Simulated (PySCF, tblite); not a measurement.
# C₈H₉NS: Lewis adducts, NMR shifts, part 3 of 4

tblite 0.8.0 and PySCF 2.14.0. Atoms count from 0. Earlier steps stand in the parts before.

## (12) Geometry optimisation with GFN2-xTB

This step treats C₈H₁₀NOS−, `C[C@@](O)([S-])Nc1ccccc1`.

What the job is given:

```
{"job": {"kind": "relax", "xc": "GFN2-xTB", "basis": "xTB"}, "charge": -1, "multiplicity": 1}
C      2.192400     0.975200    -1.061200
C      2.386600    -0.251000    -0.266400
S      3.926600    -0.919300    -0.046100
N      1.320700    -0.846100     0.297600
C     -0.036300    -0.483000     0.334100
C     -0.446800     0.829800     0.594600
C     -1.790200     1.161500     0.604100
C     -2.744200     0.187000     0.381000
C     -2.346800    -1.141500     0.123400
C     -1.013000    -1.465400     0.097300
H      2.224500     1.869400    -0.419400
H      1.188700     0.977300    -1.557800
H      2.968800     1.066200    -1.779300
H      1.553600    -1.750500     0.752000
H      0.301300     1.609500     0.837700
H     -2.100300     2.184300     0.854000
H     -3.815400     0.442300     0.396900
H     -3.106100    -1.922000    -0.062500
H     -0.690500    -2.480600    -0.116000
O      2.703700    -1.067500    -1.411200
H      2.883300    -1.593800    -2.193000
```

What it wrote:

```text
step      E/eV     max force
  0    -883.46441    7.791
  1    -884.89956    5.246
  2    -886.02256    3.110
  3    -886.87216    3.805
  4    -887.45327    2.902
  5    -887.81861    2.461
  6    -888.41090    2.495
  7    -888.57575    1.394
  8    -888.74663    0.919
  9    -888.86748    0.853
 10    -888.91571    0.854
 11    -888.95627    0.595
 12    -888.98569    0.403
 13    -889.00374    0.397
 14    -889.02036    0.337
 15    -889.02836    0.255
 16    -889.03394    0.175
 17    -889.03893    0.165
 18    -889.04437    0.164
 19    -889.04849    0.149
 20    -889.05166    0.140
 21    -889.05464    0.142
 22    -889.05802    0.169
 23    -889.06200    0.177
 24    -889.06664    0.213
 25    -889.07201    0.230
 26    -889.07812    0.221
 27    -889.08434    0.163
 28    -889.09025    0.163
 29    -889.09512    0.260
 30    -889.09583    0.696
 31    -889.10257    0.211
 32    -889.10568    0.126
 33    -889.10813    0.116
 34    -889.11031    0.101
 35    -889.11140    0.089
 36    -889.11328    0.084
 37    -889.11442    0.066
 38    -889.11526    0.056
 39    -889.11594    0.077
 40    -889.11657    0.073
 41    -889.11717    0.063
 42    -889.11772    0.060
 43    -889.11827    0.059
 44    -889.11871    0.052
 45    -889.11924    0.043
 46    -889.11966    0.041
 47    -889.12007    0.043
 48    -889.12056    0.055
 49    -889.12120    0.074
 50    -889.12192    0.078
 51    -889.12259    0.062
 52    -889.12319    0.048
 53    -889.12372    0.044
 54    -889.12417    0.086
 55    -889.12454    0.039
 56    -889.12502    0.137
 57    -889.12573    0.105
 58    -889.12840    0.081
 59    -889.13046    0.128
 60    -889.13432    0.191
 61    -889.13694    0.156
 62    -889.14063    0.140
 63    -889.14452    0.131
 64    -889.14885    0.137
 65    -889.15254    0.165
 66    -889.15552    0.225
 67    -889.15524    0.309
 68    -889.16204    0.170
 69    -889.16445    0.139
 70    -889.16857    0.190
 71    -889.16995    0.155
 72    -889.17306    0.149
 73    -889.17559    0.092
 74    -889.17737    0.134
 75    -889.17937    0.090
 76    -889.18190    0.108
 77    -889.18450    0.127
 78    -889.18660    0.129
 79    -889.18925    0.128
 80    -889.19313    0.145
 81    -889.19710    0.183
 82    -889.19547    0.557
 83    -889.20429    0.159
 84    -889.20818    0.187
 85    -889.21836    0.265
 86    -889.22675    0.273
 87    -889.23929    0.292
 88    -889.24767    0.466
 89    -889.25680    0.188
 90    -889.26224    0.207
 91    -889.26849    0.266
 92    -889.27681    0.234
 93    -889.28519    0.360
 94    -889.29214    0.232
 95    -889.29829    0.222
 96    -889.30836    0.187
 97    -889.31312    0.196
 98    -889.31820    0.180
 99    -889.32351    0.234
100    -889.33009    0.187
101    -889.33610    0.134
102    -889.33874    0.148
103    -889.34118    0.137
104    -889.34288    0.114
105    -889.34415    0.092
106    -889.34585    0.081
107    -889.34720    0.080
108    -889.34802    0.091
109    -889.34860    0.051
110    -889.34915    0.059
111    -889.34963    0.043
112    -889.35000    0.037
113    -889.35029    0.036
114    -889.35057    0.050
115    -889.35093    0.055
116    -889.35142    0.057
117    -889.35203    0.054
118    -889.35275    0.055
119    -889.35342    0.059
120    -889.35400    0.061
121    -889.35457    0.058
122    -889.35521    0.056
123    -889.35602    0.060
124    -889.35694    0.063
125    -889.35788    0.067
126    -889.35872    0.093
127    -889.35951    0.061
128    -889.36033    0.068
129    -889.36144    0.096
130    -889.36279    0.116
131    -889.36486    0.096
132    -889.36770    0.108
133    -889.36975    0.084
134    -889.37042    0.232
135    -889.37260    0.073
136    -889.37363    0.057
137    -889.37525    0.141
138    -889.37615    0.118
139    -889.37792    0.105
140    -889.37953    0.084
141    -889.38125    0.097
142    -889.38261    0.164
143    -889.38425    0.120
144    -889.38629    0.100
145    -889.38838    0.066
146    -889.38940    0.057
147    -889.39013    0.061
148    -889.39054    0.056
149    -889.39080    0.044
150    -889.39095    0.036
151    -889.39108    0.023
152    -889.39117    0.019
153    -889.39125    0.019
154    -889.39130    0.021
155    -889.39135    0.015
156    -889.39139    0.013
157    -889.39143    0.012
158    -889.39148    0.014
159    -889.39151    0.012
160    -889.39153    0.009
```

The steps of the relaxation: (not every step is listed)

```
step  energy from step 0 (eV)  largest force (eV/Å)
   0                   0.0000                7.7907
   1                  -1.4351                5.2456
   2                  -2.5581                3.1096
   3                  -3.4077                3.8049
   4                  -3.9889                2.9023
   5                  -4.3542                2.4606
   6                  -4.9465                2.4954
   7                  -5.1113                1.3945
   8                  -5.2822                0.9194
  22                  -5.5936                0.1695
  36                  -5.6489                0.0838
  50                  -5.6575                0.0776
  64                  -5.6844                0.1368
  78                  -5.7222                0.1291
  92                  -5.8124                0.2345
 106                  -5.8814                0.0807
 120                  -5.8896                0.0606
 134                  -5.9060                0.2315
 148                  -5.9261                0.0562
 155                  -5.9269                0.0153
 156                  -5.9270                0.0135
 157                  -5.9270                0.0123
 158                  -5.9271                0.0139
 159                  -5.9271                0.0121
 160                  -5.9271                0.0093
```

Distances of close pairs at the start and the end, largest changes first:

```
  bond  before (Å)  after (Å)  change (Å)
S2–O19       1.839      2.649      +0.811
 C1–N3       1.345      1.466      +0.121
 C1–S2       1.693      1.788      +0.095
 C0–C1       1.474      1.531      +0.057
 N3–C4       1.405      1.352      -0.054
C0–H11       1.120      1.089      -0.031
C5–H14       1.108      1.078      -0.030
N3–H13       1.039      1.011      -0.028
```

The next job starts from the end point, and lists it.

## (13) Harmonic vibrations with GFN2-xTB

What the job is given:

```
{"job": {"kind": "ir", "xc": "GFN2-xTB", "basis": "xTB"}, "charge": -1, "multiplicity": 1}
C      2.694040     0.993529    -0.092901
C      2.296864    -0.280218    -0.844680
S      3.645821    -1.451811    -0.920666
N      1.213693    -0.964610    -0.133116
C     -0.080036    -0.605626     0.022534
C     -0.637289     0.538024    -0.572102
C     -1.961538     0.860507    -0.370110
C     -2.781588     0.069628     0.420894
C     -2.248305    -1.069264     1.004906
C     -0.926869    -1.405189     0.811210
H      3.044755     0.721201     0.899670
H      1.852966     1.679710    -0.007166
H      3.503215     1.476000    -0.636199
H      1.508403    -1.856315     0.240589
H     -0.021531     1.146468    -1.213878
H     -2.367443     1.746832    -0.842950
H     -3.820034     0.331901     0.573495
H     -2.874813    -1.703155     1.621392
H     -0.521756    -2.298801     1.269120
O      1.869365     0.083931    -2.147132
H      2.172626    -0.631117    -2.722951
```

What it wrote:

```text
mode    cm-1     km/mol
  1      14.8      1.15
  2      75.1      4.13
  3     113.0      2.81
  4     161.0      0.52
  5     193.9      2.32
  6     229.6      1.67
  7     256.3     56.12
  8     291.2     10.99
  9     304.7     24.03
 10     373.7      6.64
 11     374.4     12.45
 12     430.6     37.74
 13     439.8     51.36
 14     477.5     24.33
 15     510.4     22.72
 16     559.9      0.06
 17     588.3      0.96
 18     649.2      0.73
 19     722.0     47.07
 20     747.2     25.88
 21     804.3      0.60
 22     842.0      1.79
 23     860.8      0.64
 24     883.4     14.68
 25     910.9      0.02
 26     918.3      0.24
 27     937.9     63.81
 28     983.8     10.13
 29    1033.4     53.79
 30    1082.1     62.09
 31    1086.2     77.04
 32    1101.3    139.10
 33    1124.7      0.25
 34    1182.5      0.12
 35    1200.8      5.93
 36    1225.8     61.23
 37    1264.0     64.61
 38    1305.3      0.92
 39    1353.3     17.83
 40    1375.3      4.06
 41    1384.3    270.95
 42    1457.5     35.85
 43    1479.3      2.11
 44    1486.1      0.10
 45    1511.7    278.58
 46    1565.3      4.79
 47    1616.1    326.45
 48    2994.3     66.14
 49    3025.8     44.37
 50    3029.3     27.21
 51    3030.4     32.02
 52    3031.9     71.63
 53    3046.4    168.22
 54    3057.1    134.62
 55    3118.9     16.52
 56    3402.4     20.89
 57    3477.7     17.64
ZPE 422.900  H(298)-E 455.175  G(298)-E 326.531 kJ/mol  S 431.48 J/(mol K)
```

Which atoms move in the most intense modes:

```
cm⁻¹  km/mol                               atoms
1086    77.0                             C1 26 %
1101   139.1          C1 40 %, H10 20 %, C0 12 %
1384   270.9          N3 25 %, H13 13 %, C5 10 %
1512   278.6  C4 33 %, C8 13 %, N3 13 %, C6 11 %
1616   326.4  C5 21 %, C8 20 %, C9 20 %, C6 17 %
3032    71.6                  H15 76 %, H16 13 %
3046   168.2                  H18 65 %, H16 19 %
3057   134.6        H16 52 %, H18 17 %, H17 14 %
```

## (14) Relaxing the molecule at PBE0-D3(BJ)/ma-def2-SVP

This step treats C₈H₁₀NOS−, `C[C@@](O)([S-])Nc1ccccc1`.

Settings changed since step 13:

```diff
@@ -1,2 +1,2 @@
-{"job": {"kind": "ir", "xc": "GFN2-xTB", "basis": "xTB"}, "charge": -1, "multiplicity": 1}
+{"job": {"xc": "PBE0", "basis": "ma-def2-SVP", "d3": "d3bj", "grid": 1, "kind": "geom"}, "charge": -1, "multiplicity": 1}
 C      2.694040     0.993529    -0.092901
```

What it wrote:

```text
step   0  E = -838.04796688  max force = 0.012254
step   1  E = -838.05055987  max force = 0.001692
step   2  E = -838.05057590  max force = 0.000618
step   3  E = -838.05062238  max force = 0.000316
step   4  E = -838.05062822  max force = 0.000121
optimisation converged
```

Wall time 3.1 min (1 thread of Arm Neoverse V1, shared host); peak memory 1.3 GiB.

The steps of the relaxation:

```
step  energy from step 0 (eV)  largest force component (eV/Å)
   0                   0.0000                          0.6301
   1                  -0.0706                          0.0870
   2                  -0.0710                          0.0318
   3                  -0.0723                          0.0162
   4                  -0.0724                          0.0062
```

Distances of close pairs at the start and the end, largest changes first:

```
  bond  before (Å)  after (Å)  change (Å)
 C1–S2       1.788      1.815      +0.027
C0–H11       1.089      1.103      +0.015
 C5–C6       1.378      1.391      +0.013
 C4–C5       1.404      1.417      +0.012
 C7–C8       1.387      1.399      +0.012
 C4–C9       1.407      1.418      +0.012
C5–H14       1.078      1.089      +0.011
C9–H18       1.083      1.094      +0.011
```

The final coordinates are the input of the step that follows.

```
                         at the end point                value
  point group (found at 0.08 Å tolerance)                   C1
rotational constants (GHz, main isotopes)  2.400, 0.521, 0.469
```

## (15) Single point (C₈H₁₀NOS−): wB97X-D3(BJ)/ma-def2-SVP

Geometry: PBE0-D3(BJ)/ma-def2-SVP.

What the job is given:

```
{"job": {"kind": "sp", "xc": "wB97X", "basis": "ma-def2-SVP", "d3": "d3bj", "grid": 2}, "charge": -1, "multiplicity": 1}
C      2.651603     1.002515    -0.042752
C      2.324184    -0.279879    -0.805771
S      3.733538    -1.421468    -0.880865
N      1.225507    -0.996530    -0.149274
C     -0.071958    -0.624322    -0.001224
C     -0.628855     0.535587    -0.594156
C     -1.963884     0.866114    -0.386811
C     -2.807835     0.072580     0.394877
C     -2.273510    -1.085837     0.967994
C     -0.941683    -1.428988     0.778481
H      2.961489     0.751734     0.980527
H      1.784527     1.683591     0.001148
H      3.480778     1.513104    -0.550761
H      1.512856    -1.908373     0.183174
H     -0.006136     1.143268    -1.249139
H     -2.358523     1.768892    -0.864044
H     -3.855189     0.344033     0.547299
H     -2.906873    -1.735337     1.580729
H     -0.539990    -2.335435     1.241032
O      1.925909     0.107238    -2.118397
H      2.333639    -0.571790    -2.673494
```

What it wrote:

```text
coarse grid: 18664 points
cycle   1  E = -838.6231382108  dE =  2.094e+00  |g| = 7.631e-01  |ddm| = 1.079e+01
cycle   2  E = -838.6859153587  dE = -6.278e-02  |g| = 7.046e-01  |ddm| = 5.483e+00
cycle   3  E = -838.7818017627  dE = -9.589e-02  |g| = 9.148e-02  |ddm| = 2.169e+00
cycle   4  E = -838.7837031378  dE = -1.901e-03  |g| = 4.056e-02  |ddm| = 3.928e-01
cycle   5  E = -838.7841439267  dE = -4.408e-04  |g| = 1.059e-02  |ddm| = 2.219e-01
cycle   6  E = -838.7841747741  dE = -3.085e-05  |g| = 3.353e-03  |ddm| = 5.201e-02
cycle   7  E = -838.7841802284  dE = -5.454e-06  |g| = 1.169e-03  |ddm| = 3.954e-02
final grid: 177336 points
cycle   8  E = -838.8797791364  dE = -3.435e-05  |g| = 5.494e-03  |ddm| = 1.309e-01
cycle   9  E = -838.8797799016  dE = -7.652e-07  |g| = 5.651e-03  |ddm| = 2.931e-02
cycle  10  E = -838.8797856621  dE = -5.760e-06  |g| = 4.178e-04  |ddm| = 1.275e-02
cycle  11  E = -838.8797857226  dE = -6.053e-08  |g| = 2.322e-04  |ddm| = 3.792e-03
cycle  12  E = -838.8797857425  dE = -1.993e-08  |g| = 5.123e-05  |ddm| = 1.684e-03
cycle  13  E = -838.8797857441  dE = -1.587e-09  |g| = 2.785e-05  |ddm| = 6.753e-04
converged SCF energy = -838.8797857441
```

Wall time 30 s (1 thread of Arm Neoverse V1, shared host); peak memory 1.2 GiB.

## (16) Single point (C₈H₁₀NOS−): wB97X-D3(BJ)/ma-def2-SVP in dichloromethane

Geometry: PBE0-D3(BJ)/ma-def2-SVP.

Settings changed since step 15:

```diff
@@ -1,2 +1,2 @@
-{"job": {"kind": "sp", "xc": "wB97X", "basis": "ma-def2-SVP", "d3": "d3bj", "grid": 2}, "charge": -1, "multiplicity": 1}
+{"job": {"kind": "sp", "xc": "wB97X", "basis": "ma-def2-SVP", "d3": "d3bj", "grid": 2, "solvent": "dichloromethane"}, "charge": -1, "multiplicity": 1}
 C      2.651603     1.002515    -0.042752
```

What it wrote:

```text
final grid: 177336 points
cycle   1  E = -838.9594852012  dE = -3.222e-03  |g| = 2.932e-02  |ddm| = 2.453e+00
cycle   2  E = -838.9598632133  dE = -3.780e-04  |g| = 1.627e-02  |ddm| = 5.560e-01
cycle   3  E = -838.9599606612  dE = -9.745e-05  |g| = 6.900e-03  |ddm| = 1.066e-01
cycle   4  E = -838.9599882854  dE = -2.762e-05  |g| = 2.551e-03  |ddm| = 9.308e-02
cycle   5  E = -838.9599929262  dE = -4.641e-06  |g| = 7.875e-04  |ddm| = 2.610e-02
cycle   6  E = -838.9599934097  dE = -4.835e-07  |g| = 3.627e-04  |ddm| = 8.966e-03
cycle   7  E = -838.9599935043  dE = -9.458e-08  |g| = 1.348e-04  |ddm| = 4.698e-03
cycle   8  E = -838.9599935196  dE = -1.525e-08  |g| = 4.207e-05  |ddm| = 1.725e-03
cycle   9  E = -838.9599935216  dE = -2.023e-09  |g| = 2.201e-05  |ddm| = 3.898e-04
converged SCF energy = -838.9599935216
```

Run time: 31 s. Hardware: 1 thread of Arm Neoverse V1, shared host; peak memory 1.6 GiB.

## (17) Lewis adducts: wB97X-D3(BJ)/ma-def2-SVP

This step combines the energies above: geometries from PBE0-D3(BJ)/ma-def2-SVP, zero-point and thermal terms from GFN2-xTB.

What the job is given:

```
{"job": {"kind": "la", "atoms": [1], "partners": ["H-", "OH-"], "geom": {"xc": "PBE0", "basis": "ma-def2-SVP", "d3": "d3bj", "grid": 1}, "level": {"xc": "wB97X", "basis": "ma-def2-SVP", "d3": "d3bj", "solvents": ["dichloromethane"]}}, "charge": 0, "multiplicity": 1}
C      2.176168     0.981328    -1.055942
C      2.397322    -0.259697    -0.243339
S      3.909106    -0.911725    -0.049310
N      1.323236    -0.860767     0.318208
C     -0.033093    -0.479200     0.322802
C     -0.435847     0.831531     0.603428
C     -1.790668     1.155690     0.615079
C     -2.755617     0.178020     0.375954
C     -2.355847    -1.134645     0.124629
C     -1.003605    -1.462706     0.092019
H      2.231376     1.873386    -0.412502
H      1.197168     0.983997    -1.557653
H      2.979927     1.063845    -1.795903
H      1.546165    -1.748546     0.760924
H      0.308784     1.592608     0.837206
H     -2.093894     2.182371     0.832948
H     -3.816587     0.436078     0.393872
H     -3.102568    -1.910609    -0.058962
H     -0.688460    -2.486479    -0.124405
```

Output (the driver's rows laid out field by field):

```text
Lewis adducts, wB97X-D3(BJ)/ma-def2-SVP // PBE0-D3(BJ)/ma-def2-SVP

row 1
  formula                 C8H10NS
  charge                  -1
  multiplicity            1
  smiles                  C[C@H]([S-])Nc1ccccc1
  kept                    yes
  pieces                  1
  point_group             C1
  partner                 H-
  start_atom              1
  bound_to                1 C 1.108
  nearest                 1 C 1.108
  parent_bonds_kept       yes
  electronic              303.0
  enthalpy                283.16
  free_energy             253.13
  solution                dichloromethane 176.41
  partner_charge          0.099

row 2
  formula                 C8H10NOS
  charge                  -1
  multiplicity            1
  smiles                  C[C@@](O)([S-])Nc1ccccc1
  kept                    yes
  pieces                  1
  point_group             C1
  partner                 OH-
  start_atom              1
  bound_to                1 C 1.425
  nearest                 1 C 1.425
  parent_bonds_kept       yes
  electronic              254.29
  enthalpy                245.69
  free_energy             204.82
  solution                dichloromethane 93.88
  partner_charge          -0.261
```

It took 11 min on 1 thread of Arm Neoverse V1, shared host; peak memory 0.3 GiB.

Some single points behind these values are not shown above.

Energy given off on binding (kJ/mol, gas phase, 298 K for the thermal columns):

```
partner  nearest atom  electronic  enthalpy  free energy
     H-    C1, 1.11 Å       303.0     283.2        253.1
    OH-    C1, 1.43 Å       254.3     245.7        204.8
```

Enthalpies in a continuum (kJ/mol, same sign): dichloromethane: H- 176.4, OH- 93.9.

[end of part 3 of 4]
